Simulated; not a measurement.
# Cu5F (element-swapped structure): how the settings move a single-point run, part 2 of 3

Question: which choices in the input matter for Cu5F (element-swapped structure)?

Reference level DFT r2SCAN, plane waves, PAW, scalar-relativistic, no spin polarisation. Earlier steps stand in the parts before.

**4. Changing settings: starting moments, spin_polarized true, lower_state_search off, dispersion d4**

The input, input.yaml:

```yaml
crystal:
  lattice:
    - [2.334772, 4.04394, 0.0]
    - [-2.334772, 4.04394, 0.0]
    - [0.0, 0.0, 3.803508]
  atoms:
    - { symbol: Cu, position: [0.3333, 0.3334, 0.0], spin: 1.0 }
    - { symbol: Cu, position: [0.6666, 0.6667, 0.0], spin: -2.0 }
    - { symbol: Cu, position: [0.5, 0.5, 0.5], spin: -0.5 }
    - { symbol: Cu, position: [0.5, 0.0, 0.5], spin: -0.5 }
    - { symbol: Cu, position: [0.0, 0.5, 0.5], spin: -2.0 }
    - { symbol: F, position: [0.0, 0.0, 0.0], spin: 0.5 }
  symmetry: { tolerance: 0.0003 }
kpoints:
  mp_grid: { grid: [5, 5, 5], shift: [0, 0, 0] }
magnetization:
  spin_polarized: true
scf:
  occupations: { method: fermi_dirac }
  lower_state_search: "off"
hamiltonian:
  pseudopotentials: { kind: paw }
  xc: r2scan
  dispersion: d4
basis:
  ecutwfc: 500
output:
  forces: true
  stress: true
  eigenvalues: true
```

The run is started by

```sh
> dft run input.yaml --threads 1 --pin off --max-ram 2560MiB --backend cpu --events-out ev --progress --plain --runs-dir out
```

The log of the run:

```text
Warning: the atoms were moved onto the symmetric positions of the space group found under crystal.symmetry.tolerance 3.0e-4 (fractional; no operation is sought that the atoms, as they stand in a round, miss by more than twice it, and no atom is moved by as much as it), and the run uses the moved positions. Before a round's move an operation carried an atom to 3.89e-4 Å from where it should land, the largest such distance. Atom 0 (counting from 0) moved farthest, by 2.33e-4 Å; the longest move in fractions of the cell, of whichever atom, is 0.16 of the tolerance, in 1 round. To run the atoms as typed, lower crystal.symmetry.tolerance until the operations that they miss are no longer found, or set crystal.symmetry.detect: false (a key that needs symmetry detection or time reversal refuses this as the deck is read). The positions used, in the order of the run's atom list: position: [0.3333, 0.33335, 0.0]; position: [0.6666, 0.6667, 0.0]; position: [0.5, 0.49999999999999994, 0.5]; position: [0.5, 1.3877787807814457e-17, 0.5]; position: [0.0, 0.49999999999999994, 0.5]; position: [0.0, 0.0, 0.0]; The lattice was moved too: crystal.lattice misses the space group found at crystal.symmetry.tolerance 3.0e-4 in a digit that the deck types, which is why this is a warning: making the lattice exact moves one of its numbers by a whole unit of that number's last typed decimal, or more. The operation that it misses by the most changes a squared length by the fraction 1.60e-6. The run uses the lattice that is a stretch of the typed one, with no rotation, onto the one that keeps every operation to a double's rounding (on a very oblique basis the stretch itself rounds by more); the deck's lattice vector that moved farthest moved by 1.86e-6 Å. To run the lattice as typed, set crystal.symmetry.tolerance under 1.59e-6, the least fraction by which an operation that the lattice misses changes a squared length (the same key also sets how far an atom may lie from its image, so lowering it can lose operations that the atoms keep only within it), or set crystal.symmetry.detect: false, as for the atoms. crystal.lattice made exact, in Å and degrees: [[2.334771999999814, 4.043941864045138, 0.0], [-2.3347703856905797, 4.043940932022408, 0.0], [0.0, 0.0, 3.803508]]. Pasted over the deck's crystal.lattice, beside positions in fractional coordinates, it runs the same cell (given as lengths and angles, that cell in the form's own orientation, a rigid turn of the misfit's size from the one run here, for which a checkpoint.post_process_only pass over this run's state can be refused: where this run relaxes nothing, give such a pass this deck's own crystal.lattice, as typed; behind a relaxation, as crystal.lattice, the state's own cell, identity.cell in its checkpoint.json), and a matrix so pasted ends this notice, except on a very skew basis of the lattice, where the rounding of the pasted numbers themselves can read as a misfit: the cell is then moved again, and that move is told again. The lattice as run is in this notice's lattice.as_run_ang field (Run.prep()["deck_notices"] in Python, the deck_notice line of an events file, deck_notices of dft run --dry-run=json, or deck_notices in record.json in the deck's checkpoint.write directory).
Warning: RAYON_NUM_THREADS=1 ignored (pool sized by the plan → 1); use --threads N
Engine: dft, x86_64-unknown-linux-gnu
Pseudopotentials: kind: paw
Pseudopotential: Cu, paw, valence charge 19, recommended cutoff 500 eV (meta_gga), Cu.paw
Pseudopotential: F, paw, valence charge 7, recommended cutoff 500 eV (meta_gga), F.paw
Functional definition: r2SCAN
  parameter k0 = 0.174
  parameter k1 = 0.065
  parameter a1 = 4.9479
  exchange = r2scan_x(k0 = k0, k1 = k1, a1 = a1)
  correlation = r2scan_c
Crystal: 6 atoms, lattice volume = 71.823 Å³
Basis set: ecut = 500 eV, 1843 PW (Γ), exchange–correlation on 144×144×120 points (64 copies of the dense FFT grid, shifted against one another)
Bands: 66, of which v1, the nominal top of the filled ones, is band 51 counted from 1 (50 counted from 0)
Symmetry: 4 space group operations
Space group: Amm2 (ITA 38), of the structure as read, at distance tolerance 1.2e-3 Å
Magnetic group: BNS 38.187 (UNI 285), of the structure as read, at distance tolerance 1.2e-3 Å
k-points: 27 of 125 (time reversal used)
Non-local potential: Cu, projectors of the file, l = 0: 3, l = 1: 2, l = 2: 3, l = 3: 1
Non-local potential: F, projectors of the file, l = 0: 2, l = 1: 2, l = 2: 1
PAW form: soft (Blöchl's): semilocal exchange-correlation on the pseudo side does not see the compensation charge
PAW frozen core: Cu, regenerated for the run's functional (the file was generated under x = pbe(κ = 0.804, μ = 0.2195149727645171), c = pbe(β = 0.06672455060314922))
PAW frozen core: F, regenerated for the run's functional (the file was generated under x = pbe(κ = 0.804, μ = 0.2195149727645171), c = pbe(β = 0.06672455060314922))
PAW one-centre angular grid: Cu, 590 points (default); XC on 160 Gauss nodes
PAW one-centre angular grid: F, 302 points (default); XC on 160 Gauss nodes
Initial density: superposition of atomic densities (chi_scale 0.1, normalization cell, long waves kept (reshape's long-wave potential 0.17 eV rms))
Starting moments: Σ|m| = 6.5 μB on 6 of 6 sites
Initial wavefunctions: pseudopotential atomic-orbital guess
Functional: x = r2scan, c = r2scan; τ floored in thin density (d = 2e-4 eV/Å³)
SCF iter   1: F=-33817.542027 eV  HF=-33976.309853 eV  |F-HF|=1.59e2  |Δ(HF+E_count)|=         —  Δρ=2.92e-1 (↑2.92e-1 ↓2.44e-1)  dr2=1.72e2  dr2_τ=1.37e0  dr2_m=1.69e1  M=0.049 μB ∫|m|=0.929 μB  β_m=0.30  ethr=3.10e-3  ⟨swp⟩=5.7  Hψ=12889  notcnv=0  defer=84
preconditioner: auto → Kerker (q_TF=auto, 2.893 Å⁻¹)  [metal: Δε(μ)=0.018 eV  Ē_g=14.689 eV  σ=0.100 eV  W_gap=0.05  n_scr=26 (ndim 8)  ℏωp=34.5 eV  f_vac=0.039  D(μ)=2.01/eV (n_scr^D=8)]
spin=Collinear: Kerker preconditioning applied to the charge; magnetization (m = ρ↑ − ρ↓) channel mixes plain (no charge-response kernel on spin).
SCF iter   2: F=-33961.776050 eV  HF=-33961.485369 eV  |F-HF|=2.91e-1  |Δ(HF+E_count)|=    1.48e1  Δρ=1.28e-1 (↑1.02e-1 ↓1.28e-1)  dr2=2.99e0  dr2_τ=8.14e-1  dr2_m=7.53e0  M=-0.277 μB ∫|m|=0.863 μB  β_m=0.30  ethr=3.10e-3  ⟨swp⟩=4.3  Hψ=9420  notcnv=0  defer=311  κ⁻¹=1.0e0(r=1)
SCF iter   3: F=-33962.904569 eV  HF=-33962.420834 eV  |F-HF|=4.84e-1  |Δ(HF+E_count)|=   9.35e-1  Δρ=8.74e-2 (↑8.27e-2 ↓8.74e-2)  dr2=1.30e0  dr2_τ=4.60e-2  dr2_m=4.44e0  M=-0.159 μB ∫|m|=0.667 μB  β_m=0.30  ethr=2.93e-3  ⟨swp⟩=2.9  Hψ=6517  notcnv=0  defer=414  κ⁻¹=1.8e-3(r=2)
SCF iter   4: F=-33962.900259 eV  HF=-33963.003014 eV  |F-HF|=1.03e-1  |Δ(HF+E_count)|=   5.82e-1  Δρ=6.34e-2 (↑6.08e-2 ↓6.34e-2)  dr2=8.38e-1  dr2_τ=1.87e-2  dr2_m=2.46e0  M=-0.118 μB ∫|m|=0.554 μB  β_m=0.30  ethr=1.27e-3  ⟨swp⟩=2.2  Hψ=6319  notcnv=0  defer=430  κ⁻¹=8.6e-4(r=3)
SCF iter   5: F=-33963.113591 eV  HF=-33963.177968 eV  |F-HF|=6.44e-2  |Δ(HF+E_count)|=   1.75e-1  Δρ=4.80e-2 (↑4.69e-2 ↓4.80e-2)  dr2=3.98e-1  dr2_τ=1.24e-2  dr2_m=1.39e0  M=-0.095 μB ∫|m|=0.454 μB  β_m=0.30  ethr=8.22e-4  ⟨swp⟩=2.1  Hψ=5445  notcnv=0  defer=430  κ⁻¹=3.0e-4(r=4)
SCF iter   6: F=-33963.246382 eV  HF=-33963.252205 eV  |F-HF|=5.82e-3  |Δ(HF+E_count)|=   7.42e-2  Δρ=3.69e-2 (↑3.56e-2 ↓3.69e-2)  dr2=2.22e-1  dr2_τ=8.06e-3  dr2_m=7.99e-1  M=-0.072 μB ∫|m|=0.364 μB  β_m=0.33  ethr=3.90e-4  ⟨swp⟩=1.4  Hψ=4066  notcnv=0  defer=430
Mixer restart at iter 6: flushing history
spin-set hold released at iteration 6 (site moments contracting): the magnetisation degrees of freedom join the quasi-Newton model from the next iteration; the mixer history was flushed
SCF iter   7: F=-33963.353338 eV  HF=-33963.310106 eV  |F-HF|=4.32e-2  |Δ(HF+E_count)|=   5.79e-2  Δρ=2.73e-2 (↑2.49e-2 ↓2.73e-2)  dr2=9.11e-2  dr2_τ=3.86e-3  dr2_m=4.25e-1  M=-0.053 μB ∫|m|=0.291 μB  β_m=0.36  ethr=2.18e-4  ⟨swp⟩=2.0  Hψ=5411  notcnv=0  defer=430  κ⁻¹=1.0e0(r=1)
SCF iter   8: F=-33963.392309 eV  HF=-33963.388748 eV  |F-HF|=3.56e-3  |Δ(HF+E_count)|=   7.86e-2  Δρ=7.65e-3 (↑7.06e-3 ↓7.65e-3)  dr2=3.20e-2  dr2_τ=7.61e-4  dr2_m=3.06e-2  M=-0.012 μB ∫|m|=0.134 μB  β_m=0.31  ethr=8.94e-5  ⟨swp⟩=2.0  Hψ=5580  notcnv=0  defer=431  κ⁻¹=5.4e-2(r=2)
SCF iter   9: F=-33963.397303 eV  HF=-33963.400362 eV  |F-HF|=3.06e-3  |Δ(HF+E_count)|=   1.16e-2  Δρ=2.63e-3 (↑2.18e-3 ↓2.63e-3)  dr2=2.00e-2  dr2_τ=1.14e-4  dr2_m=1.32e-3  M=0.001 μB ∫|m|=0.070 μB  β_m=0.33  ethr=3.13e-5  ⟨swp⟩=1.9  Hψ=4803  notcnv=0  defer=433  κ⁻¹=9.0e-3(r=3)
[... 9 lines left out ...]
SCF iter  19: F=-33963.402947 eV  HF=-33963.402936 eV  |F-HF|=1.07e-5  |Δ(HF+E_count)|=   1.15e-6  Δρ=1.81e-5 (↑1.81e-5 ↓1.38e-5)  dr2=1.18e-7  dr2_τ=3.75e-9  dr2_m=1.20e-7  M=-0.000 μB ∫|m|=0.002 μB  β_m=0.30  ethr=7.01e-10  ⟨swp⟩=2.0  Hψ=4710  notcnv=0  defer=435  κ⁻¹=4.5e-5(r=8)
SCF iter  20: F=-33963.402947 eV  HF=-33963.402942 eV  |F-HF|=4.80e-6  |Δ(HF+E_count)|=   6.50e-6  Δρ=1.67e-5 (↑1.67e-5 ↓1.24e-5)  dr2=7.42e-8  dr2_τ=2.79e-9  dr2_m=1.18e-7  M=-0.000 μB ∫|m|=0.001 μB  β_m=0.63  ethr=9.80e-11  ⟨swp⟩=10.8  Hψ=17322  notcnv=0  κ⁻¹=6.4e-6(r=8)
SCF iter  21: F=-33963.402948 eV  HF=-33963.402948 eV  |F-HF|=1.16e-7  |Δ(HF+E_count)|=   5.20e-6  Δρ=7.09e-6 (↑5.77e-6 ↓7.09e-6)  dr2=2.38e-8  dr2_τ=6.85e-10  dr2_m=1.47e-8  M=0.000 μB ∫|m|=0.000 μB  β_m=0.51  ethr=7.27e-11  ⟨swp⟩=5.9  Hψ=14533  notcnv=0  κ⁻¹=4.5e-6(r=8)
iter 22 did not close the SCF: its close was put off for a magnetic moment that had not settled (scf_convergence_deferred on its scf_iter line)
SCF iter  22: F=-33963.402948 eV  HF=-33963.402948 eV  |F-HF|=8.68e-8  |Δ(HF+E_count)|=   3.36e-8  Δρ=4.50e-6 (↑3.75e-6 ↓4.50e-6)  dr2=1.16e-8  dr2_τ=2.50e-10  dr2_m=1.97e-9  M=0.000 μB ∫|m|=0.000 μB  β_m=0.46  ethr=2.33e-11  ⟨swp⟩=3.0  Hψ=8639  notcnv=0  κ⁻¹=2.6e-6(r=8)
iter 23 did not close the SCF: its close was put off for a magnetic moment that had not settled (scf_convergence_deferred on its scf_iter line)
SCF iter  23: F=-33963.402948 eV  HF=-33963.402948 eV  |F-HF|=2.40e-8  |Δ(HF+E_count)|=   7.64e-8  Δρ=2.70e-6 (↑2.70e-6 ↓2.67e-6)  dr2=5.37e-9  dr2_τ=9.28e-11  dr2_m=8.80e-10  M=0.000 μB ∫|m|=0.000 μB  β_m=0.44  ethr=1.13e-11  ⟨swp⟩=1.3  Hψ=9792  notcnv=0  κ⁻¹=1.2e-5(r=8)
iter 24 did not close the SCF: its close was put off for a magnetic moment that had not settled (scf_convergence_deferred on its scf_iter line)
SCF iter  24: F=-33963.402948 eV  HF=-33963.402948 eV  |F-HF|=2.36e-9  |Δ(HF+E_count)|=   2.68e-8  Δρ=1.14e-6 (↑1.07e-6 ↓1.14e-6)  dr2=1.37e-9  dr2_τ=1.56e-11  dr2_m=1.94e-10  M=0.000 μB ∫|m|=0.000 μB  β_m=0.75  ethr=5.26e-12  ⟨swp⟩=1.6  Hψ=10143  notcnv=0  κ⁻¹=3.2e-5(r=8)
SCF iter  25: F=-33963.402948 eV  HF=-33963.402948 eV  |F-HF|=4.99e-9  |Δ(HF+E_count)|=   2.46e-9  Δρ=6.84e-7 (↑6.84e-7 ↓4.74e-7)  dr2=3.65e-10  dr2_τ=3.96e-12  dr2_m=5.25e-11  M=0.000 μB ∫|m|=0.000 μB  ethr=1.34e-12  ⟨swp⟩=1.4  Hψ=9744  notcnv=0
WARN: the starting moments were not kept: the SCF closed with an absolute magnetisation of 3.1e-5 μB, where they sum to 6.5 μB in size (6 sites). That is at most 0.1 of that sum. Measured as dr2_m measures the in/out step, that magnetisation stands 5.4e-10 eV from none, at or under the dr2_threshold of 1.0e-7 eV: it is no larger than a step whose dr2_m would equal this threshold. The system may hold no moment; this SCF shows only that its start led to no more than that. To try another start: raise the starting moments (crystal.atoms[].spin, magnetization.per_species, magnetization.initial_magnetization, or on a non-collinear deck that types none of these the spinor_matrix: blocks that start its atoms; where the total moment is fixed, keep their sum and leave initial_magnetization as it is; typed ones take the place of any that the run laid by itself, positive ones on a crystal's lanthanoids without a Hubbard term where scf.initial_density.shell_occupations: [] is typed) or, if the notice of its spin-set hold's release reads "site moments contracting" or "site moments show no strong build", lengthen the hold (scf.mixing.spin_hold: { on: { confirm: 4 } }). Each may lead to a state that holds a moment. A second SCF, from the converged charge density, with the starting moments and any scf.initial_density.shell_occupations laid on it anew, would have followed, and was not run: the deck does not ask for one (magnetization.retry_lost_moments is false, the default). To let it run, set magnetization.retry_lost_moments: true and run the deck again, where that key's refused combinations let it; where memory then withholds it, that run's warning says so.
SCF 1 converged in 25 iterations: F = -33963.402948 eV  dr2 = 3.65e-10
this state was not tested for a lower state beside it, because the mixer in use, unlike msr1, does not test its closes by its own steps (another_mixer; see scf.mixing.algorithm and scf.lower_state_search)
SCF converged after 25 iterations
Magnetization: 0.0000 μB (51.0000 up, 51.0000 down)
Absolute magnetization: 0.0000 μB (∫|ρ↑−ρ↓|, with the PAW one-centre terms)
Spin contamination: 0.0000 ħ² per cell (⟨S²⟩ above its minimum at these occupations)
Per-site moments (μB) at R_I (Å): [(-3.9834379927607716e-6, 0.9615194918672665), (7.306940089805204e-6, 0.9615193855251738), (6.560470632999408e-7, 0.9615193855251738), (6.560470635036873e-7, 0.9615193855251738), (5.655354621091113e-6, 0.9615194918672665), (-1.0622879134539219e-6, 1.111973060491595)]
Free energy (F): -33963.402948 eV
Harris-Foulkes:  -33963.402948 eV  (|F-HF|=4.99e-9)
Internal energy: -33963.356296 eV  (E = F + TS)
E sigma→0 (E₀):  -33963.379622 eV
Entropy (-TS):   -0.046651 eV (-7.775 meV/atom)
Fermi energy:    13.193748 eV
--- Per-component energies (eV) ---
  E_band       = -2185.304180
  E_kinetic    = 1713.737520
  E_local      = -23981.575909  (includes V_loc(G=0)·N_el)
  E_nonlocal   = 2059.706442
  E_hartree    = 10623.414376
  E_xc         = -498.170544
  E_vxc        = -739.330542  (∫ρ·V_xc dr)
  E_paw        = -8600.621151  (= ΣΔE_a)
  E_vpaw       = -2538.086758  (= ΣTr[D̂ρ^β])
  E_aug_tail   = 0.001802  (compensation charges beyond the density's cutoff)
  E_vtau       = 53.415861  (kinetic-family band-sum trace: ∫τ·v_τ [+ j·A + Jᵃ·Aᵃ] dr)
  E_ewald      = -15277.372046
  E_disp       = -0.939855  (pairwise vdW)
  E_core_change = -1.536931  (= ΣΔE_core)
  E_smearing   = -0.046651  (= −TS)
  E_closure    = 0.000000  (closes the sum)
  Σ components = -33963.402948   (vs F -33963.402948, Δ=0.00e0)
--- Forces (eV/Å), atoms counted from 1 ---
  atom   1  Cu     0.00017542     0.00010128     0.00000000
  atom   2  Cu     0.00076671     0.00044266     0.00000000
  atom   3  Cu     0.00028350    -0.00057977     0.00000000
  atom   4  Cu    -0.00036035     0.00053541     0.00000000
  atom   5  Cu    -0.00100374    -0.00057951     0.00000000
  atom   6  F      0.00013833     0.00007987     0.00000000
  max |Σ_I F_I| component: 1.19e-7 eV/Å
--- Stress (GPa, compression-positive) ---
        8.909480      -0.001447       0.000000
       -0.001447       8.911150       0.000000
        0.000000       0.000000      20.842298
  P = ⅓ Tr σ = 12.8876 GPa (128.876 kbar)
--- Band table (eV; the first three rows and the last of 54) ---
  k-point 0 ↑: bands = ["-102.8751", "-102.8466", "-102.8464", "-102.7594", "-102.7588", "-58.9239", "-58.8656", "-58.7567", "-58.7566", "-58.7358", "-58.7357", "-58.7115", "-58.6083", "-58.5520", "-58.5519", "-58.5384", "-58.5384", "-58.5228", "-58.5228", "-58.4770", "-9.7194", "4.8869", "8.3488", "8.9328", "8.9329", "8.9556", "9.3151", "9.3152", "9.3539", "9.3540", "9.4669", "9.4670", "9.5152", "9.9191", "9.9263", "10.2823", "10.2825", "11.0777", "11.1354", "11.1355", "11.4391", "11.5525", "11.5526", "11.6044", "11.6045", "11.7478", "11.7479", "12.3644", "12.3645", "12.4792", "14.4373", "15.5313", "16.9501", "16.9503", "18.0653", "18.0655", "20.4975", "24.9397", "25.9744", "25.9745", "26.0649", "27.0737", "28.5488", "28.5490", "28.9131", "28.9136"]
  k-point 1 ↑: bands = ["-102.8738", "-102.8466", "-102.8464", "-102.7601", "-102.7594", "-58.9404", "-58.8421", "-58.7542", "-58.7542", "-58.7452", "-58.7451", "-58.6948", "-58.6324", "-58.5426", "-58.5425", "-58.5383", "-58.5383", "-58.5254", "-58.5253", "-58.4770", "-9.7118", "5.2569", "8.3132", "8.4937", "8.7677", "8.7679", "9.0883", "9.0883", "9.2968", "9.5432", "9.5433", "9.6428", "9.6429", "10.4450", "10.4980", "10.5354", "10.5356", "10.9177", "11.1529", "11.1529", "11.4305", "11.5600", "11.5600", "11.6774", "11.6775", "11.8870", "11.8870", "12.0385", "12.0386", "12.4793", "13.6367", "14.2842", "16.9552", "16.9555", "18.2283", "18.2284", "22.6567", "23.2077", "23.6185", "23.6185", "25.8932", "26.4175", "26.4178", "30.7843", "31.7393", "31.7394"]
  k-point 2 ↑: bands = ["-102.8717", "-102.8465", "-102.8464", "-102.7622", "-102.7594", "-58.9631", "-58.7825", "-58.7587", "-58.7586", "-58.7502", "-58.7502", "-58.6928", "-58.6718", "-58.5380", "-58.5380", "-58.5297", "-58.5297", "-58.5289", "-58.5289", "-58.4770", "-9.6995", "6.0721", "7.8720", "8.6186", "8.6187", "8.7495", "8.7920", "8.7921", "8.9568", "9.7762", "9.7763", "10.3090", "10.3091", "10.3995", "10.5561", "10.5820", "10.5820", "11.0968", "11.0969", "11.2547", "11.2548", "11.4167", "11.5666", "11.5667", "11.7260", "11.7303", "11.9068", "11.9069", "12.2865", "12.2865", "12.4794", "13.8136", "16.9670", "16.9675", "18.4733", "18.4734", "21.2871", "21.6454", "21.6455", "24.7739", "24.9333", "24.9338", "29.2993", "30.2729", "34.7075", "35.0524"]
  k-point 26 ↓: bands = ["-102.8618", "-102.8565", "-102.8466", "-102.7611", "-102.7605", "-58.8871", "-58.8451", "-58.7644", "-58.7627", "-58.7589", "-58.7366", "-58.6755", "-58.6740", "-58.5525", "-58.5305", "-58.5299", "-58.5293", "-58.5281", "-58.5204", "-58.5040", "-9.6905", "7.3538", "7.9189", "8.4299", "8.5739", "8.9584", "9.0171", "9.2617", "9.5253", "9.5715", "9.7411", "9.7499", "9.9331", "10.2115", "10.2380", "10.5465", "10.6006", "10.6720", "10.8492", "11.2014", "11.2156", "11.2667", "11.4425", "11.5435", "11.5977", "11.6369", "11.6821", "11.7463", "12.0865", "12.1007", "12.3523", "14.0703", "14.5997", "15.7117", "17.6761", "20.1655", "23.1166", "23.8366", "25.9006", "25.9807", "28.2153", "28.6254", "29.5221", "30.1242", "30.4457", "31.3053"]
```

Run time: 80 s. Hardware: 1 thread of Intel Xeon 6975P-C (Granite Rapids), shared host; peak memory 0.68 GiB.

The energy moves by -156.6 meV/atom, nearly all of it the dispersion term itself (-156.6 meV/atom); that offset belongs to the model and is no gain or loss of stability; the pressure goes from 14.7 to 12.9 GPa.

[end of part 2 of 3]
